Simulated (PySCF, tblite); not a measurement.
# GeCl4: Lewis adducts, NMR shifts

What do calculations give for the Lewis adducts, NMR shifts of GeCl4 (`[Cl][Ge]([Cl])([Cl])[Cl]`)?

Programs: tblite 0.8.0 and PySCF 2.14.0, with routines of our own; each step states its level. All values are computed. Atoms count from 0.

### Step 1. The starting structure

5 atoms, charge 0, multiplicity 1; geometry from: start built from the parent or by distance geometry.

### Step 2. Optimising the geometry with GFN2-xTB

The job: settings as JSON, then the geometry in Å.

```
{"job": {"kind": "relax", "xc": "GFN2-xTB", "basis": "xTB"}, "charge": 0, "multiplicity": 1}
Cl    -0.959200    -1.530900    -1.180100
Ge     0.001000    -0.018700    -0.012200
Cl     2.147700    -0.428800     0.135300
Cl    -0.281400     1.902200    -0.971500
Cl    -0.890900     0.081900     1.994100
```

On the command line:

```
$ OMP_NUM_THREADS=1 python redox_run.py task.json out
```

The driver reads the jobs from task.json and runs them one after another.

What it wrote:

```text
step      E/eV     max force
  0    -552.94640    0.694
  1    -552.96335    0.586
  2    -552.99999    0.304
  3    -553.00178    0.169
  4    -553.00289    0.071
  5    -553.00349    0.045
  6    -553.00362    0.042
  7    -553.00388    0.049
  8    -553.00417    0.044
  9    -553.00444    0.026
 10    -553.00451    0.010
```

Along the way:

| step | energy from step 0 (eV) | largest force (eV/Å) |
| --- | --- | --- |
| 0 | 0.0000 | 0.6941 |
| 1 | -0.0169 | 0.5861 |
| 2 | -0.0536 | 0.3039 |
| 3 | -0.0554 | 0.1694 |
| 4 | -0.0565 | 0.0709 |
| 5 | -0.0571 | 0.0447 |
| 6 | -0.0572 | 0.0421 |
| 7 | -0.0575 | 0.0493 |
| 8 | -0.0578 | 0.0438 |
| 9 | -0.0580 | 0.0256 |
| 10 | -0.0581 | 0.0100 |

Distances of close pairs at the start and the end, largest changes first:

```csv
bond,before (Å),after (Å),change (Å)
Ge1–Cl4,2.198,2.127,-0.071
Ge1–Cl2,2.190,2.127,-0.064
Ge1–Cl3,2.166,2.127,-0.039
Cl0–Ge1,2.138,2.127,-0.011
```

The final coordinates are the input of the step that follows.

### Step 3. Infrared spectrum with GFN2-xTB

The job: settings as JSON, then the geometry in Å.

```
{"job": {"kind": "ir", "xc": "GFN2-xTB", "basis": "xTB"}, "charge": 0, "multiplicity": 1}
Cl    -0.943581    -1.521013    -1.151700
Ge     0.003219     0.001547    -0.007100
Cl     2.081909    -0.422305     0.144911
Cl    -0.271558     1.883699    -0.959179
Cl    -0.852745     0.063778     1.938698
```

What it wrote:

```text
mode    cm-1     km/mol
  1     102.6      0.00
  2     103.1      0.00
  3     135.7     13.08
  4     135.7     13.18
  5     136.0     13.27
  6     310.2      0.00
  7     352.1     44.38
  8     352.2     44.45
  9     352.5     44.51
ZPE 11.844  H(298)-E 34.749  G(298)-E -72.732 kJ/mol  S 360.49 J/(mol K)
```

Which atoms move in the most intense modes:

```csv
cm⁻¹,km/mol,atoms
136,13.2,"Ge1 26 %, Cl2 20 %, Cl0 20 %, Cl4 17 %"
136,13.1,"Ge1 26 %, Cl4 20 %, Cl3 20 %, Cl0 17 %"
136,13.3,"Ge1 26 %, Cl2 19 %, Cl3 19 %, Cl0 19 %"
352,44.4,"Ge1 39 %, Cl0 36 %, Cl2 24 %"
352,44.5,"Cl3 40 %, Ge1 39 %, Cl4 18 %"
352,44.5,"Ge1 39 %, Cl4 27 %, Cl2 19 %"
```

### Step 4. Optimising the geometry at PBE0-D3(BJ)/ma-def2-SVP

The job: settings as JSON, then the geometry in Å.

```
{"job": {"xc": "PBE0", "basis": "ma-def2-SVP", "d3": "d3bj", "grid": 1, "kind": "geom"}, "charge": 0, "multiplicity": 1}
Cl    -0.943581    -1.521013    -1.151700
Ge     0.003219     0.001547    -0.007100
Cl     2.081909    -0.422305     0.144911
Cl    -0.271558     1.883699    -0.959179
Cl    -0.852745     0.063778     1.938698
```

What it wrote:

```text
step   0  E = -3916.29895114  max force = 0.001473
step   1  E = -3916.29894136  max force = 0.001315
step   2  E = -3916.29897782  max force = 0.000711
step   3  E = -3916.29897385  max force = 0.000258
step   4  E = -3916.29896959  max force = 0.000125
step   5  E = -3916.29897182  max force = 0.000182
optimisation converged
```

It took 38 s on 1 thread of Arm Neoverse V1, shared host.

Along the way:

```
step  energy from step 0 (eV)  largest force component (eV/Å)
   0                   0.0000                          0.0757
   1                   0.0003                          0.0676
   2                  -0.0007                          0.0366
   3                  -0.0006                          0.0133
   4                  -0.0005                          0.0064
   5                  -0.0006                          0.0094
```

Close pairs (by a distance rule), those that changed most:

```csv
bond,before (Å),after (Å),change (Å)
Ge1–Cl4,2.127,2.130,+0.004
Ge1–Cl2,2.127,2.130,+0.004
Ge1–Cl3,2.127,2.129,+0.002
Cl0–Ge1,2.127,2.129,+0.002
```

The end geometry stands in the next job.

| at the end point | value |
| --- | --- |
| point group (found at 0.08 Å tolerance) | Td |
| rotational constants (GHz, main isotopes) | 1.199, 1.196, 1.190 |
| dipole moment (D) | 0.01 |

### Step 5. Single point (GeCl4): wB97X-D3(BJ)/ma-def2-SVP

Geometry: PBE0-D3(BJ)/ma-def2-SVP.

The job: settings as JSON, then the geometry in Å.

```
{"job": {"kind": "sp", "xc": "wB97X", "basis": "ma-def2-SVP", "d3": "d3bj", "grid": 2}, "charge": 0, "multiplicity": 1}
Cl    -0.926898    -1.624776    -1.016019
Ge     0.003861     0.002140    -0.006447
Cl     2.103761    -0.334347     0.119349
Cl    -0.355549     1.800352    -1.088102
Cl    -0.807305     0.162561     1.956859
```

What it wrote:

```text
coarse grid: 32680 points
cycle   1  E = -3917.0075457926  dE = -9.410e-02  |g| = 7.222e-01  |ddm| = 2.650e+00
cycle   2  E = -3917.0203614444  dE = -1.282e-02  |g| = 7.887e-01  |ddm| = 1.901e+00
cycle   3  E = -3917.1345696179  dE = -1.142e-01  |g| = 3.315e-02  |ddm| = 9.343e-01
cycle   4  E = -3917.1349165139  dE = -3.469e-04  |g| = 1.489e-02  |ddm| = 7.120e-02
cycle   5  E = -3917.1349847216  dE = -6.821e-05  |g| = 2.476e-03  |ddm| = 3.197e-02
cycle   6  E = -3917.1349886755  dE = -3.954e-06  |g| = 3.082e-04  |ddm| = 1.102e-02
final grid: 60024 points
cycle   7  E = -3917.1349545507  dE = -1.011e-07  |g| = 1.458e-04  |ddm| = 1.471e-03
cycle   8  E = -3917.1349545632  dE = -1.250e-08  |g| = 9.764e-05  |ddm| = 4.689e-04
cycle   9  E = -3917.1349545650  dE = -1.890e-09  |g| = 3.153e-05  |ddm| = 1.467e-04
converged SCF energy = -3917.1349545650
```

It took 4.3 s on 1 thread of Arm Neoverse V1, shared host.

### Step 6. Geometry optimisation with GFN2-xTB

This step treats GeHCl4−, `[Cl][GeH-]([Cl])([Cl])[Cl]`.

The job: settings as JSON, then the geometry in Å.

```
{"job": {"kind": "relax", "xc": "GFN2-xTB", "basis": "xTB"}, "charge": -1, "multiplicity": 1}
Cl    -0.910700    -1.630900    -1.021300
Ge    -0.006900     0.010800    -0.029500
Cl     2.121200    -0.342000     0.122500
Cl    -0.358000     1.815000    -1.108700
Cl    -0.810500     0.158700     1.968200
H      0.572200    -0.049800    -1.501500
```

What it wrote:

```text
step      E/eV     max force
  0    -570.84405    4.060
  1    -571.44322    3.137
  2    -572.71379    1.017
  3    -572.96910    1.019
  4    -573.04288    0.997
  5    -573.12218    0.846
  6    -573.20531    0.693
  7    -573.26369    0.533
  8    -573.29263    0.723
  9    -573.31454    0.635
 10    -573.32548    0.335
 11    -573.33035    0.133
 12    -573.33125    0.124
 13    -573.33183    0.097
 14    -573.33272    0.045
 15    -573.33325    0.032
 16    -573.33339    0.021
 17    -573.33341    0.014
 18    -573.33342    0.009
```

Hardware: 1 thread of Arm Neoverse V1, shared host.

Along the way:

| step | energy from step 0 (eV) | largest force (eV/Å) |
| --- | --- | --- |
| 0 | 0.0000 | 4.0595 |
| 1 | -0.5992 | 3.1368 |
| 2 | -1.8697 | 1.0170 |
| 3 | -2.1250 | 1.0189 |
| 4 | -2.1988 | 0.9965 |
| 5 | -2.2781 | 0.8458 |
| 6 | -2.3613 | 0.6935 |
| 7 | -2.4196 | 0.5335 |
| 8 | -2.4486 | 0.7234 |
| 9 | -2.4705 | 0.6355 |
| 10 | -2.4814 | 0.3348 |
| 11 | -2.4863 | 0.1331 |
| 12 | -2.4872 | 0.1241 |
| 13 | -2.4878 | 0.0972 |
| 14 | -2.4887 | 0.0450 |
| 15 | -2.4892 | 0.0318 |
| 16 | -2.4893 | 0.0206 |
| 17 | -2.4894 | 0.0145 |
| 18 | -2.4894 | 0.0091 |

Close pairs (by a distance rule), those that changed most:

```
   bond  before (Å)  after (Å)  change (Å)
Cl0–Ge1       2.120      2.250      +0.129
Ge1–Cl4       2.158      2.284      +0.126
Ge1–Cl3       2.131      2.255      +0.123
Ge1–Cl2       2.162      2.247      +0.085
 Ge1–H5       1.583      1.582      -0.001
```

The final coordinates are the input of the step that follows.

### Step 7. Vibrational analysis with GFN2-xTB

The job: settings as JSON, then the geometry in Å.

```
{"job": {"kind": "ir", "xc": "GFN2-xTB", "basis": "xTB"}, "charge": -1, "multiplicity": 1}
Cl    -1.170419    -1.793433    -0.770117
Ge     0.145283    -0.012936    -0.370737
Cl     2.191790    -0.347385     0.494932
Cl    -0.574574     2.074864    -0.826065
Cl    -0.723019     0.158697     1.735041
H      0.738299    -0.117931    -1.833285
```

What it wrote:

```text
mode    cm-1     km/mol
  1      43.0      0.01
  2      49.0      0.02
  3     157.6      8.51
  4     158.9      8.80
  5     171.5     40.19
  6     202.7      6.09
  7     266.7    121.84
  8     268.6    118.57
  9     276.4     25.00
 10     770.0    259.60
 11     782.2    269.11
 12    1411.5    198.49
ZPE 27.264  H(298)-E 52.043  G(298)-E -62.645 kJ/mol  S 384.67 J/(mol K)
```

Hardware: 1 thread of Arm Neoverse V1, shared host.

The strongest bands and the atoms that carry them (share of the mass-weighted mode):

```csv
cm⁻¹,km/mol,atoms
159,8.8,"Cl4 45 %, Cl3 26 %, Ge1 13 %"
172,40.2,"Ge1 45 %, Cl3 18 %, Cl0 17 %, Cl2 17 %"
267,121.8,"Ge1 46 %, Cl3 36 %, Cl0 15 %"
269,118.6,"Ge1 45 %, Cl2 30 %, Cl0 22 %"
276,25.0,"Cl4 39 %, Ge1 18 %, Cl2 18 %, Cl0 14 %"
770,259.6,H5 98 %
782,269.1,H5 98 %
1412,198.5,H5 99 %
```

### Step 8. Relaxing the molecule at PBE0-D3(BJ)/ma-def2-SVP

This step treats GeHCl₄−, `[Cl][GeH-]([Cl])([Cl])[Cl]`.

The job, as its differences from that of step 7:

```diff
@@ -1,2 +1,2 @@
-{"job": {"kind": "ir", "xc": "GFN2-xTB", "basis": "xTB"}, "charge": -1, "multiplicity": 1}
+{"job": {"xc": "PBE0", "basis": "ma-def2-SVP", "d3": "d3bj", "grid": 1, "kind": "geom"}, "charge": -1, "multiplicity": 1}
 Cl    -1.170419    -1.793433    -0.770117
```

What it wrote:

```text
step   0  E = -3916.96973587  max force = 0.010312
step   1  E = -3916.96976106  max force = 0.012365
step   2  E = -3916.97047222  max force = 0.002277
step   3  E = -3916.97044314  max force = 0.001935
step   4  E = -3916.97053080  max force = 0.000831
step   5  E = -3916.97044244  max force = 0.001683
step   6  E = -3916.97051515  max force = 0.000771
step   7  E = -3916.97052760  max force = 0.000768
step   8  E = -3916.97052651  max force = 0.000697
optimisation converged
```

Run time: 65 s. Hardware: 1 thread of Arm Neoverse V1, shared host.

Along the way: (the energy doesn't fall at every step)

| step | energy from step 0 (eV) | largest force component (eV/Å) |
| --- | --- | --- |
| 0 | 0.0000 | 0.5303 |
| 1 | -0.0007 | 0.6358 |
| 2 | -0.0200 | 0.1171 |
| 3 | -0.0192 | 0.0995 |
| 4 | -0.0216 | 0.0427 |
| 5 | -0.0192 | 0.0865 |
| 6 | -0.0212 | 0.0396 |
| 7 | -0.0215 | 0.0395 |
| 8 | -0.0215 | 0.0358 |

Distances of close pairs at the start and the end, largest changes first:

```csv
bond,before (Å),after (Å),change (Å)
Ge1–H5,1.582,1.546,-0.036
Ge1–Cl3,2.255,2.283,+0.028
Cl0–Ge1,2.250,2.275,+0.026
Ge1–Cl2,2.247,2.268,+0.021
Ge1–Cl4,2.284,2.273,-0.011
```

The next job starts from the end point, and lists it.

| at the end point | value |
| --- | --- |
| point group (found at 0.08 Å tolerance) | Cs |
| rotational constants (GHz, main isotopes) | 1.214, 1.162, 0.930 |

### Step 9. Single point (GeHCl₄−): wB97X-D3(BJ)/ma-def2-SVP

Geometry: PBE0-D3(BJ)/ma-def2-SVP.

The job: settings as JSON, then the geometry in Å.

```
{"job": {"kind": "sp", "xc": "wB97X", "basis": "ma-def2-SVP", "d3": "d3bj", "grid": 2}, "charge": -1, "multiplicity": 1}
Cl    -0.998602    -1.896097    -0.899572
Ge     0.161124    -0.011722    -0.368606
Cl     2.056784    -0.268857     0.849691
Cl    -0.538596     2.069069    -0.994868
Cl    -1.055271     0.195181     1.540283
H      0.962480    -0.124399    -1.686088
```

What it wrote:

```text
coarse grid: 35152 points
cycle   1  E = -3917.7017812686  dE = -6.349e-01  |g| = 6.785e-01  |ddm| = 2.562e+00
cycle   2  E = -3917.7308586497  dE = -2.908e-02  |g| = 6.818e-01  |ddm| = 1.654e+00
cycle   3  E = -3917.8135358853  dE = -8.268e-02  |g| = 4.641e-02  |ddm| = 7.776e-01
cycle   4  E = -3917.8140507851  dE = -5.149e-04  |g| = 1.278e-02  |ddm| = 7.882e-02
cycle   5  E = -3917.8141299747  dE = -7.919e-05  |g| = 3.126e-03  |ddm| = 4.241e-02
cycle   6  E = -3917.8141381503  dE = -8.176e-06  |g| = 1.330e-03  |ddm| = 1.416e-02
final grid: 65400 points
cycle   7  E = -3917.8140438550  dE = -9.687e-07  |g| = 8.424e-04  |ddm| = 4.915e-03
cycle   8  E = -3917.8140440781  dE = -2.232e-07  |g| = 6.442e-04  |ddm| = 2.506e-03
cycle   9  E = -3917.8140442045  dE = -1.264e-07  |g| = 1.500e-04  |ddm| = 1.004e-03
cycle  10  E = -3917.8140442197  dE = -1.516e-08  |g| = 7.425e-05  |ddm| = 4.795e-04
cycle  11  E = -3917.8140442253  dE = -5.608e-09  |g| = 8.360e-06  |ddm| = 4.732e-04
converged SCF energy = -3917.8140442253
```

It took 5.9 s on 1 thread of Arm Neoverse V1, shared host.

### Step 10. Single point (GeHCl4−): wB97X-D3(BJ)/ma-def2-SVP in dichloromethane

Geometry: PBE0-D3(BJ)/ma-def2-SVP.

The job: settings as JSON, then the geometry in Å.

```
{"job": {"kind": "sp", "xc": "wB97X", "basis": "ma-def2-SVP", "d3": "d3bj", "grid": 2, "solvent": "dichloromethane"}, "charge": -1, "multiplicity": 1}
Cl    -0.998602    -1.896097    -0.899572
Ge     0.161124    -0.011722    -0.368606
Cl     2.056784    -0.268857     0.849691
Cl    -0.538596     2.069069    -0.994868
Cl    -1.055271     0.195181     1.540283
H      0.962480    -0.124399    -1.686088
```

What it wrote:

```text
final grid: 65400 points
cycle   1  E = -3917.8799065558  dE = -3.528e-04  |g| = 9.650e-03  |ddm| = 1.410e-01
cycle   2  E = -3917.8799420899  dE = -3.553e-05  |g| = 4.952e-03  |ddm| = 3.621e-02
cycle   3  E = -3917.8799493071  dE = -7.217e-06  |g| = 1.788e-03  |ddm| = 9.546e-03
cycle   4  E = -3917.8799505433  dE = -1.236e-06  |g| = 7.318e-04  |ddm| = 5.663e-03
cycle   5  E = -3917.8799507726  dE = -2.293e-07  |g| = 1.128e-04  |ddm| = 2.550e-03
cycle   6  E = -3917.8799507836  dE = -1.097e-08  |g| = 4.383e-05  |ddm| = 5.004e-04
cycle   7  E = -3917.8799507853  dE = -1.645e-09  |g| = 1.173e-05  |ddm| = 2.460e-04
converged SCF energy = -3917.8799507853
```

It took 4.6 s on 1 thread of Arm Neoverse V1, shared host.

### Step 11. Single point (GeCl₄): wB97X-D3(BJ)/ma-def2-SVP in dichloromethane

Geometry: PBE0-D3(BJ)/ma-def2-SVP.

The job: settings as JSON, then the geometry in Å.

```
{"job": {"kind": "sp", "xc": "wB97X", "basis": "ma-def2-SVP", "d3": "d3bj", "grid": 2, "solvent": "dichloromethane"}, "charge": 0, "multiplicity": 1}
Cl    -0.926898    -1.624776    -1.016019
Ge     0.003861     0.002140    -0.006447
Cl     2.103761    -0.334347     0.119349
Cl    -0.355549     1.800352    -1.088102
Cl    -0.807305     0.162561     1.956859
```

What it wrote:

```text
final grid: 60024 points
cycle   1  E = -3917.1365115575  dE = -3.584e-05  |g| = 6.726e-03  |ddm| = 4.193e-02
cycle   2  E = -3917.1365170531  dE = -5.496e-06  |g| = 6.011e-03  |ddm| = 1.976e-02
cycle   3  E = -3917.1365247346  dE = -7.682e-06  |g| = 7.917e-04  |ddm| = 7.331e-03
cycle   4  E = -3917.1365248460  dE = -1.114e-07  |g| = 2.076e-04  |ddm| = 1.219e-03
cycle   5  E = -3917.1365248718  dE = -2.584e-08  |g| = 3.145e-05  |ddm| = 1.076e-03
cycle   6  E = -3917.1365248723  dE = -5.193e-10  |g| = 8.398e-06  |ddm| = 9.839e-05
converged SCF energy = -3917.1365248723
```

It took 3.6 s on 1 thread of Arm Neoverse V1, shared host.

### Step 12. Relaxing the molecule with GFN2-xTB

This step treats GeCl4F−, `[F][Ge-]([Cl])([Cl])([Cl])[Cl]`.

The job: settings as JSON, then the geometry in Å.

```
{"job": {"kind": "relax", "xc": "GFN2-xTB", "basis": "xTB"}, "charge": -1, "multiplicity": 1}
Cl    -0.910700    -1.630900    -1.021300
Ge    -0.006900     0.010800    -0.029500
Cl     2.121200    -0.342000     0.122500
Cl    -0.358000     1.815000    -1.108700
Cl    -0.810500     0.158700     1.968200
F     -1.859300     0.142600    -0.073300
```

What it wrote:

```text
step      E/eV     max force
  0    -687.63743    4.506
  1    -688.34136    2.957
  2    -689.23085    1.372
  3    -689.50641    0.961
  4    -689.60815    0.710
  5    -689.64764    0.714
  6    -689.69359    0.633
  7    -689.74122    0.422
  8    -689.76671    0.364
  9    -689.77278    0.236
 10    -689.77441    0.130
 11    -689.77553    0.072
 12    -689.77627    0.053
 13    -689.77647    0.039
 14    -689.77656    0.028
 15    -689.77668    0.023
 16    -689.77680    0.017
 17    -689.77686    0.019
 18    -689.77689    0.015
 19    -689.77691    0.010
 20    -689.77692    0.012
 21    -689.77694    0.014
 22    -689.77696    0.022
 23    -689.77699    0.028
 24    -689.77704    0.028
 25    -689.77710    0.020
 26    -689.77715    0.015
 27    -689.77718    0.015
 28    -689.77719    0.013
 29    -689.77722    0.014
 30    -689.77725    0.013
 31    -689.77727    0.007
```

Relaxation path:

```
step  energy from step 0 (eV)  largest force (eV/Å)
   0                   0.0000                4.5064
   1                  -0.7039                2.9566
   2                  -1.5934                1.3721
   3                  -1.8690                0.9611
   4                  -1.9707                0.7105
   5                  -2.0102                0.7139
   6                  -2.0562                0.6333
   7                  -2.1038                0.4217
   8                  -2.1293                0.3644
   9                  -2.1354                0.2357
  10                  -2.1370                0.1300
  11                  -2.1381                0.0719
  12                  -2.1388                0.0533
  13                  -2.1390                0.0388
  14                  -2.1391                0.0281
  15                  -2.1393                0.0234
  16                  -2.1394                0.0173
  17                  -2.1394                0.0191
  18                  -2.1395                0.0152
  19                  -2.1395                0.0100
  20                  -2.1395                0.0119
  21                  -2.1395                0.0144
  22                  -2.1395                0.0224
  23                  -2.1396                0.0275
  24                  -2.1396                0.0277
  25                  -2.1397                0.0204
  26                  -2.1397                0.0154
  27                  -2.1398                0.0147
  28                  -2.1398                0.0128
  29                  -2.1398                0.0137
  30                  -2.1398                0.0126
  31                  -2.1398                0.0072
```

Distances of close pairs at the start and the end, largest changes first:

```
   bond  before (Å)  after (Å)  change (Å)
Ge1–Cl2       2.162      2.317      +0.155
Cl0–Ge1       2.120      2.199      +0.079
Ge1–Cl3       2.131      2.199      +0.067
 Ge1–F5       1.858      1.911      +0.054
Ge1–Cl4       2.158      2.199      +0.041
```

The end geometry stands in the next job.

### Step 13. Harmonic vibrations with GFN2-xTB

The job: settings as JSON, then the geometry in Å.

```
{"job": {"kind": "ir", "xc": "GFN2-xTB", "basis": "xTB"}, "charge": -1, "multiplicity": 1}
Cl    -0.622940    -1.872279    -1.091104
Ge    -0.330439     0.028543    -0.024887
Cl     1.961015    -0.292158     0.099188
Cl    -0.089516     1.894070    -1.163021
Cl    -0.521875     0.102187     2.164570
F     -2.220409     0.293896    -0.126781
```

What it wrote:

```text
mode    cm-1     km/mol
  1      54.5      0.00
  2      54.8      0.01
  3     147.4     11.20
  4     147.4     11.43
  5     166.4     22.48
  6     200.5     28.73
  7     200.7     28.79
  8     215.1     15.09
  9     260.0     17.31
 10     299.2     79.67
 11     299.3     79.64
 12     318.7     96.95
ZPE 14.140  H(298)-E 42.251  G(298)-E -79.041 kJ/mol  S 406.82 J/(mol K)
```

The strongest bands and the atoms that carry them (share of the mass-weighted mode):

```
cm⁻¹  km/mol                                   atoms
 166    22.5  Ge1 34 %, Cl3 18 %, Cl4 18 %, Cl0 18 %
 200    28.7                       F5 64 %, Cl3 16 %
 201    28.8             F5 64 %, Cl4 13 %, Cl0 11 %
 215    15.1  Cl2 44 %, Cl4 13 %, Cl0 13 %, Cl3 13 %
 260    17.3  Cl2 33 %, Cl0 19 %, Cl4 19 %, Cl3 19 %
 299    79.7            Ge1 42 %, Cl4 37 %, Cl0 18 %
 299    79.6            Ge1 42 %, Cl3 35 %, Cl0 21 %
 319    97.0                       F5 81 %, Ge1 14 %
```

### Step 14. Relaxing the molecule at PBE0-D3(BJ)/ma-def2-SVP

This step treats GeCl₄F−, `[F][Ge-]([Cl])([Cl])([Cl])[Cl]`.

The job, as its differences from that of step 13:

```diff
@@ -1,2 +1,2 @@
-{"job": {"kind": "ir", "xc": "GFN2-xTB", "basis": "xTB"}, "charge": -1, "multiplicity": 1}
+{"job": {"xc": "PBE0", "basis": "ma-def2-SVP", "d3": "d3bj", "grid": 1, "kind": "geom"}, "charge": -1, "multiplicity": 1}
 Cl    -0.622940    -1.872279    -1.091104
```

What it wrote:

```text
step   0  E = -4016.09796308  max force = 0.028508
step   1  E = -4016.09446736  max force = 0.059727
step   2  E = -4016.10085806  max force = 0.007206
step   3  E = -4016.10127617  max force = 0.005243
step   4  E = -4016.10151783  max force = 0.002850
step   5  E = -4016.10156405  max force = 0.001969
step   6  E = -4016.10162398  max force = 0.000545
step   7  E = -4016.10165894  max force = 0.001085
step   8  E = -4016.10164538  max force = 0.001887
step   9  E = -4016.10167626  max force = 0.001111
step  10  E = -4016.10168588  max force = 0.000227
optimisation converged
```

Run time: 1.8 min. Hardware: 1 thread of Arm Neoverse V1, shared host.

Step by step: (the energy doesn't fall at every step)

| step | energy from step 0 (eV) | largest force component (eV/Å) |
| --- | --- | --- |
| 0 | 0.0000 | 1.4659 |
| 1 | 0.0951 | 3.0713 |
| 2 | -0.0788 | 0.3705 |
| 3 | -0.0902 | 0.2696 |
| 4 | -0.0967 | 0.1466 |
| 5 | -0.0980 | 0.1013 |
| 6 | -0.0996 | 0.0280 |
| 7 | -0.1006 | 0.0558 |
| 8 | -0.1002 | 0.0970 |
| 9 | -0.1010 | 0.0571 |
| 10 | -0.1013 | 0.0117 |

Close pairs (by a distance rule), those that changed most:

```csv
bond,before (Å),after (Å),change (Å)
Ge1–F5,1.911,1.799,-0.113
Ge1–Cl2,2.317,2.291,-0.026
Cl0–Ge1,2.199,2.220,+0.021
Ge1–Cl3,2.199,2.217,+0.018
Ge1–Cl4,2.199,2.214,+0.015
```

The next job starts from the end point, and lists it.

```
                         at the end point                value
rotational constants (GHz, main isotopes)  1.031, 1.012, 0.980
```

(Part 1 of 3 ends here.)
